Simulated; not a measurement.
# Sn3GeO8: the cell at several levels of theory, part 2 of 3

The system is Sn3GeO8, rutile host, a generated structure that needn't be the ground state.

Plane waves. Earlier steps stand in the parts before.

### 3 r2SCAN: cell and atoms

Start: the result of step 2.

File input.yaml:

```yaml
crystal:
  lattice:
    - [3.3454395056, -3.3602076652, 0.0]
    - [3.3454395056, 3.3602076652, 0.0]
    - [0.0, 0.0, 6.3192127937]
  atoms:
    - { symbol: Sn, position: [0.5, 0.5, 0.0] }
    - { symbol: Sn, position: [0.0, 0.0, 0.7435009538] }
    - { symbol: O, position: [0.1923553002, 0.1923553002, 0.0] }
    - { symbol: O, position: [0.8076446998, 0.8076446998, 0.0] }
    - { symbol: O, position: [0.6872395765, 0.3127604235, 0.7340296891] }
    - { symbol: O, position: [0.3127604235, 0.6872395765, 0.7340296891] }
    - { symbol: Ge, position: [0.5, 0.5, 0.5] }
    - { symbol: Sn, position: [0.0, 0.0, 0.2564990462] }
    - { symbol: O, position: [0.2072574206, 0.2072574206, 0.5] }
    - { symbol: O, position: [0.7927425794, 0.7927425794, 0.5] }
    - { symbol: O, position: [0.6872395765, 0.3127604235, 0.2659703109] }
    - { symbol: O, position: [0.3127604235, 0.6872395765, 0.2659703109] }
kpoints:
  mp_grid: { grid: [6, 6, 4] }
hamiltonian:
  xc: r2scan
scf:
  occupations: { method: fermi_dirac, width: 0.02 }
relax:
  f_tol: 0.005
  cell: {}
```

Standard output:

```text
Engine: dft, x86_64-unknown-linux-gnu
Pseudopotentials: kind: paw
Pseudopotential: Sn, paw, valence charge 14, recommended cutoff 500 eV (meta_gga), Sn.paw
Pseudopotential: O, paw, valence charge 6, recommended cutoff 500 eV (meta_gga), O.paw
Pseudopotential: Ge, paw, valence charge 14, recommended cutoff 500 eV (meta_gga), Ge.paw
Functional definition: r2SCAN
  parameter k0 = 0.174
  parameter k1 = 0.065
  parameter a1 = 4.9479
  exchange = r2scan_x(k0 = k0, k1 = k1, a1 = a1)
  correlation = r2scan_c
Crystal: 12 atoms, lattice volume = 142.073 Å³
Basis set: ecut = 500 eV, 3647 PW (Γ), exchange–correlation on 144×144×192 points (64 copies of the dense FFT grid, shifted against one another)
Bands: 64, of which v1, the nominal top of the filled ones, is band 52 counted from 1 (51 counted from 0)
Symmetry: 8 space group operations
Space group: Cmmm (ITA 65), of the structure as read, at distance tolerance 5.2e-5 Å
k-points: 39 of 144
Non-local potential: Sn, projectors of the file, l = 0: 2, l = 1: 2, l = 2: 2, l = 3: 2
Non-local potential: O, projectors of the file, l = 0: 2, l = 1: 2, l = 2: 1
Non-local potential: Ge, projectors of the file, l = 0: 2, l = 1: 2, l = 2: 3, l = 3: 1
PAW form: soft (Blöchl's): semilocal exchange-correlation on the pseudo side does not see the compensation charge
PAW frozen core: Sn, regenerated for the run's functional (the file was generated under x = pbe(κ = 0.804, μ = 0.2195149727645171), c = pbe(β = 0.06672455060314922))
PAW frozen core: O, regenerated for the run's functional (the file was generated under x = pbe(κ = 0.804, μ = 0.2195149727645171), c = pbe(β = 0.06672455060314922))
PAW frozen core: Ge, regenerated for the run's functional (the file was generated under x = pbe(κ = 0.804, μ = 0.2195149727645171), c = pbe(β = 0.06672455060314922))
PAW one-centre angular grid: Sn, 590 points (default); XC on 249 of its mesh's 2787 points in the sphere
PAW one-centre angular grid: O, 302 points (default); XC on 160 Gauss nodes
PAW one-centre angular grid: Ge, 590 points (default); XC on 160 Gauss nodes
Initial density: superposition of atomic densities (neutral atoms: chi_scale 0, normalization atom), corrected by the library's trained network
Initial wavefunctions: pseudopotential atomic-orbital guess
Functional: x = r2scan, c = r2scan; τ floored in thin density (d = 2e-4 eV/Å³)
SCF iter   1: F=—  HF=-26968.261863 eV  |F-HF|=—  |Δ(HF+E_count)|=         —  Δρ=1.07e-2  dr2=1.16e-1  dr2_τ=5.00e-1  ethr=1.77e-3  ⟨swp⟩=7.0  Hψ=10882  notcnv=0  defer=6
preconditioner: auto → Resta (q_TF=auto, 2.590 Å⁻¹)  ε∞=3.3  [insulator: Δε(μ)=1.331 eV  Ē_g=21.078 eV  σ=0.020 eV  W_gap=1.00  n_scr=36 (ndim 8)  ℏωp=31.8 eV  f_vac=0.032  D(μ)=0.00/eV (n_scr^D=0)  ε∞_Penn≈3.3]
SCF iter   2: F=—  HF=-26968.459046 eV  |F-HF|=—  |Δ(HF+E_count)|=   1.97e-1  Δρ=6.21e-3  dr2=3.15e-2  dr2_τ=1.94e-3  ethr=1.12e-4  ⟨swp⟩=2.6  Hψ=5127  notcnv=0  defer=292
SCF iter   3: F=—  HF=-26968.457635 eV  |F-HF|=—  |Δ(HF+E_count)|=   1.41e-3  Δρ=1.19e-3  dr2=1.28e-3  dr2_τ=1.58e-4  ethr=3.02e-5  ⟨swp⟩=2.0  Hψ=4330  notcnv=0  defer=136
automatic band count: iteration 3 solves 60 bands in place of 64: the levels show a gap, and the empty bands left out lie too high to hold charge; the band table lists the bands solved (type scf.n_extra_bands for more)
SCF iter   4: F=—  HF=-26968.457463 eV  |F-HF|=—  |Δ(HF+E_count)|=   1.72e-4  Δρ=3.23e-4  dr2=1.24e-4  dr2_τ=2.27e-5  ethr=1.23e-6  ⟨swp⟩=2.0  Hψ=4361  notcnv=0  defer=136
SCF iter   5: F=—  HF=-26968.457067 eV  |F-HF|=—  |Δ(HF+E_count)|=   3.96e-4  Δρ=1.39e-4  dr2=2.14e-5  dr2_τ=1.91e-6  ethr=1.19e-7  ⟨swp⟩=2.0  Hψ=4184  notcnv=0  defer=136
SCF iter   6: F=—  HF=-26968.457597 eV  |F-HF|=—  |Δ(HF+E_count)|=   5.31e-4  Δρ=6.97e-5  dr2=5.77e-6  dr2_τ=7.13e-7  ethr=2.05e-8  ⟨swp⟩=2.0  Hψ=3420  notcnv=0  defer=136
SCF iter   7: F=—  HF=-26968.457596 eV  |F-HF|=—  |Δ(HF+E_count)|=   1.26e-6  Δρ=1.78e-5  dr2=3.36e-7  dr2_τ=4.03e-8  ethr=5.55e-9  ⟨swp⟩=2.0  Hψ=4210  notcnv=0  defer=136
SCF iter   8: F=—  HF=-26968.457596 eV  |F-HF|=—  |Δ(HF+E_count)|=   9.04e-8  Δρ=1.09e-5  dr2=1.78e-7  dr2_τ=9.75e-9  ethr=9.62e-11  ⟨swp⟩=5.0  Hψ=8666  notcnv=0
SCF iter   9: F=-26968.457596 eV  HF=-26968.457596 eV  |F-HF|=1.44e-8  |Δ(HF+E_count)|=   3.30e-8  Δρ=3.96e-6  dr2=2.25e-8  dr2_τ=4.37e-10  ethr=9.62e-11  ⟨swp⟩=4.9  Hψ=7772  notcnv=0
SCF 1 converged in 9 iterations: F = -26968.457596 eV  dr2 = 2.25e-8
relax step   1: F+E_penalty+E_count = -26968.45759605 eV  Δ(F+E_penalty+E_count) = +0.000e0 eV  max|allowed force component| = 6.777e-2 eV/Å  Δτ_max = 0.0000 Å  P = -8.249 GPa  Ω = 142.073 Å³  (9 SCF iters, dr2 threshold 1.00e-7 eV, accepted)
Crystal: 12 atoms, lattice volume = 136.848 Å³
Basis set: ecut = 500 eV, 3459 PW (Γ), exchange–correlation on 144×144×192 points (64 copies of the dense FFT grid, shifted against one another)
Initial density: handed on by an earlier stage of this run
Initial wavefunctions: those handed on with the density
iter 1 solved again at ethr=4.29e-5 eV; its pass at ethr=3.10e-3 eV (dr2=4.46e-2 eV) is discarded
SCF iter   1: F=—  HF=-26968.539888 eV  |F-HF|=—  |Δ(HF+E_count)|=         —  Δρ=6.06e-3  dr2=4.24e-2  dr2_τ=9.75e-2  ethr=4.29e-5  ⟨swp⟩=2.5  Hψ=12560  notcnv=0
automatic band count: iteration 1 solves 60 bands in place of 64: the levels show a gap, and the empty bands left out lie too high to hold charge; the band table lists the bands solved (type scf.n_extra_bands for more)
preconditioner: auto → Resta (q_TF=auto, 2.606 Å⁻¹)  ε∞=3.6  [insulator: Δε(μ)=1.704 eV  Ē_g=20.140 eV  σ=0.020 eV  W_gap=1.00  n_scr=36 (ndim 8)  ℏωp=32.4 eV  f_vac=0.021  D(μ)=0.00/eV (n_scr^D=0)  ε∞_Penn≈3.6]
SCF iter   2: F=—  HF=-26968.606058 eV  |F-HF|=—  |Δ(HF+E_count)|=   6.62e-2  Δρ=2.62e-3  dr2=8.30e-3  dr2_τ=4.54e-4  ethr=4.08e-5  ⟨swp⟩=3.8  Hψ=4208  notcnv=0
SCF iter   3: F=—  HF=-26968.605396 eV  |F-HF|=—  |Δ(HF+E_count)|=   6.63e-4  Δρ=8.47e-4  dr2=6.56e-4  dr2_τ=6.28e-5  ethr=7.98e-6  ⟨swp⟩=2.9  Hψ=4353  notcnv=0
SCF iter   4: F=—  HF=-26968.605707 eV  |F-HF|=—  |Δ(HF+E_count)|=   3.11e-4  Δρ=4.48e-4  dr2=2.56e-4  dr2_τ=2.88e-5  ethr=6.31e-7  ⟨swp⟩=2.0  Hψ=4378  notcnv=0
SCF iter   5: F=—  HF=-26968.605637 eV  |F-HF|=—  |Δ(HF+E_count)|=   6.95e-5  Δρ=9.41e-5  dr2=1.22e-5  dr2_τ=1.27e-6  ethr=2.47e-7  ⟨swp⟩=2.0  Hψ=4368  notcnv=0
SCF iter   6: F=—  HF=-26968.605638 eV  |F-HF|=—  |Δ(HF+E_count)|=   1.21e-6  Δρ=5.76e-5  dr2=3.57e-6  dr2_τ=3.60e-7  ethr=1.18e-8  ⟨swp⟩=2.0  Hψ=3602  notcnv=0
SCF iter   7: F=-26968.605638 eV  HF=-26968.605638 eV  |F-HF|=5.35e-8  |Δ(HF+E_count)|=   4.89e-7  Δρ=1.88e-5  dr2=3.72e-7  dr2_τ=1.87e-8  ethr=1.15e-9  ⟨swp⟩=5.0  Hψ=8310  notcnv=0
SCF 2 converged in 7 iterations: F = -26968.605638 eV  dr2 = 3.72e-7
relax step   2: F+E_penalty+E_count = -26968.60563779 eV  Δ(F+E_penalty+E_count) = -1.480e-1 eV  max|allowed force component| = 2.952e-1 eV/Å  Δτ_max = 0.0076 Å  P = -0.629 GPa  Ω = 136.848 Å³  energy of the carried Pulay correction = +2.802e-3 eV  (7 SCF iters, dr2 threshold 1.20e-6 eV, accepted)
Crystal: 12 atoms, lattice volume = 136.305 Å³
Basis set: ecut = 500 eV, 3443 PW (Γ), exchange–correlation on 144×144×192 points (64 copies of the dense FFT grid, shifted against one another)
iter 1 solved again at ethr=1.69e-6 eV; its pass at ethr=3.10e-3 eV (dr2=1.76e-3 eV) is discarded
SCF iter   1: F=—  HF=-26968.611187 eV  |F-HF|=—  |Δ(HF+E_count)|=         —  Δρ=1.51e-3  dr2=1.92e-3  dr2_τ=1.89e-2  ethr=1.69e-6  ⟨swp⟩=2.5  Hψ=11929  notcnv=0
automatic band count: iteration 1 solves 60 bands in place of 64: the levels show a gap, and the empty bands left out lie too high to hold charge; the band table lists the bands solved (type scf.n_extra_bands for more)
preconditioner: auto → Resta (q_TF=auto, 2.608 Å⁻¹)  ε∞=3.6  [insulator: Δε(μ)=1.749 eV  Ē_g=20.132 eV  σ=0.020 eV  W_gap=1.00  n_scr=36 (ndim 8)  ℏωp=32.4 eV  f_vac=0.024  D(μ)=0.00/eV (n_scr^D=0)  ε∞_Penn≈3.6]
SCF iter   2: F=—  HF=-26968.613013 eV  |F-HF|=—  |Δ(HF+E_count)|=   1.83e-3  Δρ=7.40e-4  dr2=3.57e-4  dr2_τ=3.24e-5  ethr=1.69e-6  ⟨swp⟩=2.0  Hψ=4680  notcnv=0
SCF iter   3: F=—  HF=-26968.613220 eV  |F-HF|=—  |Δ(HF+E_count)|=   2.07e-4  Δρ=2.31e-4  dr2=3.91e-5  dr2_τ=7.15e-6  ethr=3.43e-7  ⟨swp⟩=2.3  Hψ=3578  notcnv=0
SCF iter   4: F=—  HF=-26968.613222 eV  |F-HF|=—  |Δ(HF+E_count)|=   2.39e-6  Δρ=7.12e-5  dr2=4.14e-6  dr2_τ=7.14e-7  ethr=3.76e-8  ⟨swp⟩=2.0  Hψ=4368  notcnv=0
SCF iter   5: F=-26968.613223 eV  HF=-26968.613223 eV  |F-HF|=2.28e-8  |Δ(HF+E_count)|=   1.29e-6  Δρ=2.34e-5  dr2=5.49e-7  dr2_τ=6.16e-8  ethr=1.15e-9  ⟨swp⟩=5.0  Hψ=8349  notcnv=0
SCF 3 converged in 5 iterations: F = -26968.613223 eV  dr2 = 5.49e-7
relax step   3: F+E_penalty+E_count = -26968.61322338 eV  Δ(F+E_penalty+E_count) = -7.586e-3 eV  max|allowed force component| = 5.558e-2 eV/Å  Δτ_max = 0.0095 Å  P = +0.073 GPa  Ω = 136.305 Å³  energy of the carried Pulay correction = +3.099e-3 eV  (5 SCF iters, dr2 threshold 1.20e-6 eV, accepted)
[... 10 lines left out ...]
relax step   4: F+E_penalty+E_count = -26968.61364409 eV  Δ(F+E_penalty+E_count) = -4.207e-4 eV  max|allowed force component| = 1.247e-2 eV/Å  Δτ_max = 0.0021 Å  P = +0.037 GPa  Ω = 136.290 Å³  energy of the carried Pulay correction = +3.107e-3 eV  (5 SCF iters, dr2 threshold 1.93e-7 eV, accepted)
[... 9 lines left out ...]
relax step   5: F+E_penalty+E_count = -26968.61375101 eV  Δ(F+E_penalty+E_count) = -1.069e-4 eV  max|allowed force component| = 9.583e-3 eV/Å  Δτ_max = 0.0012 Å  P = +0.009 GPa  Ω = 136.271 Å³  energy of the carried Pulay correction = +3.117e-3 eV  (4 SCF iters, dr2 threshold 1.16e-7 eV, accepted)
[... 10 lines left out ...]
relax step   6: F+E_penalty+E_count = -26968.61376102 eV  Δ(F+E_penalty+E_count) = -1.002e-5 eV  max|allowed force component| = 1.501e-3 eV/Å  Δτ_max = 0.0005 Å  P = +0.000 GPa  Ω = 136.280 Å³  energy of the carried Pulay correction = +3.113e-3 eV  (5 SCF iters, dr2 threshold 7.44e-9 eV, accepted)
Initial wavefunctions: pseudopotential atomic-orbital guess (no wavefunctions were taken with the density)
iter 1 solved again at ethr=6.96e-8 eV; its pass at ethr=3.10e-3 eV (dr2=7.24e-5 eV) is discarded
SCF iter   1: F=—  HF=-26968.609885 eV  |F-HF|=—  |Δ(HF+E_count)|=         —  Δρ=1.27e-4  dr2=2.08e-6  dr2_τ=8.67e-6  ethr=6.96e-8  ⟨swp⟩=3.5  Hψ=17482  notcnv=0
preconditioner: auto → Resta (q_TF=auto, 2.608 Å⁻¹)  ε∞=3.3  [insulator: Δε(μ)=1.739 eV  Ē_g=21.462 eV  σ=0.020 eV  W_gap=1.00  n_scr=36 (ndim 8)  ℏωp=32.4 eV  f_vac=0.025  D(μ)=0.00/eV (n_scr^D=0)  ε∞_Penn≈3.3]
SCF iter   2: F=—  HF=-26968.610363 eV  |F-HF|=—  |Δ(HF+E_count)|=   4.78e-4  Δρ=6.64e-5  dr2=6.12e-7  dr2_τ=6.74e-7  ethr=2.00e-9  ⟨swp⟩=2.0  Hψ=4465  notcnv=0
SCF iter   3: F=—  HF=-26968.610364 eV  |F-HF|=—  |Δ(HF+E_count)|=   1.21e-6  Δρ=9.05e-6  dr2=1.87e-8  dr2_τ=1.38e-8  ethr=5.88e-10  ⟨swp⟩=2.4  Hψ=4162  notcnv=0
SCF iter   4: F=—  HF=-26968.610364 eV  |F-HF|=—  |Δ(HF+E_count)|=   1.23e-8  Δρ=9.99e-7  dr2=6.92e-10  dr2_τ=6.04e-11  ethr=1.80e-11  ⟨swp⟩=2.0  Hψ=4524  notcnv=0
SCF iter   5: F=-26968.610364 eV  HF=-26968.610364 eV  |F-HF|=1.09e-11  |Δ(HF+E_count)|=  5.78e-10  Δρ=2.12e-7  dr2=4.92e-11  dr2_τ=8.33e-12  ethr=1.00e-12  ⟨swp⟩=6.5  Hψ=9863  notcnv=0
SCF 7 converged in 5 iterations: F = -26968.610364 eV  dr2 = 4.92e-11
relax step   7: F+E_penalty+E_count = -26968.61036380 eV  Δ(F+E_penalty+E_count) = +3.397e-3 eV  max|allowed force component| = 1.512e-3 eV/Å  Δτ_max = 0.0000 Å  P = +0.018 GPa  Ω = 136.280 Å³  stress off target by 2.02e-2 GPa  SCF on the basis re-selected at this cell (its energy is not comparable with the rows above)  (5 SCF iters)
basis re-selected at this cell: Δ(F+E_penalty+E_count) = +3.397e-3 eV, ΔP = +0.018 GPa vs the last step (what re-selecting the basis moved, of the pressure what is left beyond the Pulay correction that the steps carried, after the strain that the cell walked since its last selection, with what the two solves' SCF thresholds leave and, on support functions, any second-order correction that the steps lacked; it is no measure of the basis error at this ecutwfc). This SCF's stress stands 2.02e-2 GPa from its target on what of the cell is left free (relax.cell.stress_tol is 5.00e-2 GPa) and its largest allowed force component is 1.51e-3 eV/Å (relax.f_tol is 5.00e-3 eV/Å): within both
SCF converged after 5 iterations
Free energy (F): -26968.610364 eV
Harris-Foulkes:  -26968.610364 eV  (|F-HF|=1.09e-11)
Internal energy: -26968.610364 eV  (E = F + TS)
E sigma→0 (E₀):  -26968.610364 eV
Fermi energy:    10.091999 eV
--- Per-component energies (eV) ---
  E_band       = -360.082080
  E_kinetic    = 2096.731436
  E_local      = -7146.940582  (includes V_loc(G=0)·N_el)
  E_nonlocal   = 720.253637
  E_hartree    = 3448.430818
  E_xc         = -1769.041440
  E_vxc        = -1212.276618  (∫ρ·V_xc dr)
  E_paw        = -15842.697275  (= ΣΔE_a)
  E_vpaw       = -1790.622664  (= ΣTr[D̂ρ^β])
  E_aug_tail   = 0.008176  (compensation charges beyond the density's cutoff)
  E_vtau       = 75.902622  (kinetic-family band-sum trace: ∫τ·v_τ [+ j·A + Jᵃ·Aᵃ] dr)
  E_ewald      = -8476.219799
  E_core_change = 0.864666  (= ΣΔE_core)
  E_smearing   = -0.000000  (= −TS)
  E_closure    = -0.000000  (closes the sum)
  Σ components = -26968.610364   (vs F -26968.610364, Δ=0.00e0)
--- Forces (eV/Å), atoms counted from 1 ---
  atom   1  Sn    -0.00000000    -0.00000000     0.00000000
  atom   2  Sn     0.00000000     0.00000000    -0.00151167
  atom   3  O      0.00052804     0.00000000    -0.00000000
  atom   4  O     -0.00052804    -0.00000000     0.00000000
  atom   5  O     -0.00000000     0.00027971     0.00094180
  atom   6  O      0.00000000    -0.00027971     0.00094180
  atom   7  Ge    -0.00000000     0.00000000     0.00000000
  atom   8  Sn    -0.00000000    -0.00000000     0.00151167
  atom   9  O      0.00140673    -0.00000000     0.00000000
  atom  10  O     -0.00140673     0.00000000    -0.00000000
  atom  11  O     -0.00000000     0.00027971    -0.00094180
  atom  12  O      0.00000000    -0.00027971    -0.00094180
  max |Σ_I F_I| component: 3.47e-18 eV/Å
--- Stress (GPa, compression-positive) ---
        0.017586       0.000000      -0.000000
        0.000000       0.020164       0.000000
       -0.000000       0.000000       0.016901
  P = ⅓ Tr σ = 0.0182 GPa (0.182 kbar)
--- Band table (eV; the first three rows and the last of 39) ---
  k-point 0: bands = ["-15.3507", "-15.3472", "-15.1237", "-15.0999", "-15.0945", "-12.6592", "-12.5872", "-11.9793", "-11.8983", "-11.8922", "-11.6603", "-11.5338", "-11.5123", "-11.4357", "-11.4279", "-11.3459", "-11.3295", "-11.3171", "-11.3042", "-11.2867", "-10.9582", "-9.3112", "-9.2267", "-9.1225", "-8.9769", "-7.7345", "-7.4589", "-7.3082", "0.2831", "1.4594", "1.9296", "4.4111", "4.4847", "4.6746", "5.0710", "5.1014", "5.1146", "5.2005", "5.6874", "6.1498", "6.5132", "6.9676", "7.1480", "7.1636", "7.5046", "7.5997", "7.6340", "7.8138", "8.0083", "8.4118", "8.5013", "9.2222", "10.9616", "15.5338", "15.8844", "16.0691", "16.2973", "16.7121", "19.3091", "20.2207", "20.5873", "20.9480", "21.0427", "21.0667"]
  k-point 1: bands = ["-15.3487", "-15.3443", "-15.1226", "-15.0999", "-15.0945", "-12.6195", "-12.4748", "-12.0081", "-12.0044", "-11.7544", "-11.7419", "-11.6413", "-11.4975", "-11.4349", "-11.4112", "-11.3533", "-11.3378", "-11.3304", "-11.3221", "-11.3170", "-10.9111", "-10.0205", "-8.9082", "-8.7991", "-8.4078", "-7.9066", "-7.6852", "-7.4159", "0.1657", "1.1793", "2.8111", "4.5827", "4.6123", "4.6971", "4.9360", "5.0597", "5.4095", "5.7036", "5.7987", "5.8818", "6.1542", "6.1959", "6.6711", "6.9194", "7.1822", "7.2529", "7.7895", "8.0168", "8.0470", "8.4719", "8.5148", "9.0963", "11.9295", "14.9284", "16.1803", "16.5573", "16.8614", "17.3820", "18.8945", "19.4367", "20.0520", "20.3903", "21.1856", "21.5939"]
  k-point 2: bands = ["-15.3467", "-15.3414", "-15.1215", "-15.0999", "-15.0944", "-12.5752", "-12.1764", "-12.1484", "-12.0635", "-12.0359", "-11.6499", "-11.5513", "-11.4633", "-11.4557", "-11.4341", "-11.3801", "-11.3556", "-11.3542", "-11.3313", "-11.3169", "-10.7944", "-10.4725", "-8.4785", "-8.3252", "-8.2223", "-8.1933", "-7.8738", "-7.6866", "0.0597", "1.1050", "4.2405", "4.2961", "4.4177", "4.7615", "4.9963", "5.1081", "5.4636", "5.6993", "6.0454", "6.0951", "6.1109", "6.1766", "6.2446", "6.2684", "6.4378", "6.4753", "7.9387", "8.2428", "8.4255", "8.4298", "8.5071", "8.8681", "13.4990", "13.6372", "16.5498", "17.1303", "17.5715", "18.5793", "18.8588", "18.9177", "19.0427", "19.0474", "21.4613", "21.9337"]
  k-point 38: bands = ["-15.3496", "-15.3430", "-15.1220", "-15.0985", "-15.0947", "-12.3939", "-12.2484", "-12.1940", "-12.1923", "-12.1660", "-12.0505", "-11.4990", "-11.4627", "-11.4246", "-11.4152", "-11.3831", "-11.3579", "-11.3561", "-11.3229", "-11.3192", "-9.3774", "-9.1997", "-8.9772", "-8.8587", "-8.5919", "-8.4249", "-8.3302", "-8.3012", "1.4163", "1.8652", "2.0288", "2.3923", "4.8680", "4.9180", "5.0201", "5.1150", "5.2054", "5.7630", "5.8807", "5.9746", "6.2031", "6.2775", "6.3701", "6.8067", "7.9031", "7.9135", "7.9944", "8.2164", "8.3476", "8.3905", "8.4189", "8.4363", "14.6646", "14.8272", "14.9768", "15.2111", "18.3264", "18.5019", "19.2456", "19.4975", "20.4400", "20.7701", "20.8632", "20.9258"]
--- Relaxed structure (6 steps of the walk, 6 accepted, 1 SCFs on fresh bases) ---
  F+E_penalty+E_count = -26968.61036380 eV   max|allowed force component| = 1.512e-3 eV/Å   (the final SCF, on the basis selected at the relaxed cell)
  cell:  # Å, volume = 136.2797 Å³
    - [3.2962051481660666, -3.310481284019932, 1.69374096800277e-34]
    - [3.2962051481660666, 3.310481284019932, 3.554087166683183e-34]
    - [5.539397770708023e-34, 1.74928526310482e-34, 6.244474825527722]
  atoms:
    - { symbol: Sn, position: [0.5, 0.5, 1.0008386929361067e-20] }
    - { symbol: Sn, position: [-3.4543049617903125e-34, -3.4543049617903125e-34, 0.7432851452984712] }
    - { symbol: O, position: [0.19286624995696167, 0.19286624995696167, 1.0008386929361055e-20] }
    - { symbol: O, position: [0.8071337500430383, 0.8071337500430383, 1.000838692936105e-20] }
    - { symbol: O, position: [0.687868166292757, 0.3121318337072429, 0.7336134841017826] }
    - { symbol: O, position: [0.3121318337072429, 0.687868166292757, 0.7336134841017826] }
    - { symbol: Ge, position: [0.5, 0.5, 0.49999999999999994] }
    - { symbol: Sn, position: [-3.4543049620583887e-34, -3.4543049620583887e-34, 0.2567148547015285] }
    - { symbol: O, position: [0.20866312062100942, 0.20866312062100942, 0.49999999999999994] }
    - { symbol: O, position: [0.7913368793789907, 0.7913368793789907, 0.49999999999999994] }
    - { symbol: O, position: [0.687868166292757, 0.3121318337072429, 0.26638651589821705] }
    - { symbol: O, position: [0.3121318337072429, 0.687868166292757, 0.26638651589821705] }
```

It took 46 s on 1 × NVIDIA H100 80GB HBM3 with 2 threads of AMD EPYC 7R13 (Zen 3), shared host; peak host memory 1.2 GiB.

The path of the relaxation:

```tsv
step	energy change (meV/atom)	largest force (eV/Å)	pressure (GPa)	volume (Å³/atom)
1	0.0	0.0678	-8.25	11.839
2	-12.3	0.2952	-0.63	11.404
3	-13.0	0.0556	0.07	11.359
4	-13.0	0.0125	0.04	11.358
5	-13.0	0.0096	0.01	11.356
6	-13.0	0.0015	0.00	11.357
7	-12.7	0.0015	0.02	11.357
```

Step 7 solves the same cell on a plane-wave basis chosen anew, so the energy can jump there without a move.

The table lists every geometry solved, with passes on a fresh basis, whose energies don't compare exactly with the rows above.

|  | before | after | change |
| --- | --- | --- | --- |
| a (Å) | 6.691 | 6.592 | -1.47 % |
| b (Å) | 6.720 | 6.621 | -1.48 % |
| c (Å) | 6.319 | 6.244 | -1.18 % |
| volume (Å³/atom) | 11.839 | 11.357 | -4.08 % |
| shortest distance (Å) | 1.942 | 1.917 | -1.27 % |
| space group | Cmmm | Cmmm | same |

(Part 2 of 3 ends here.)
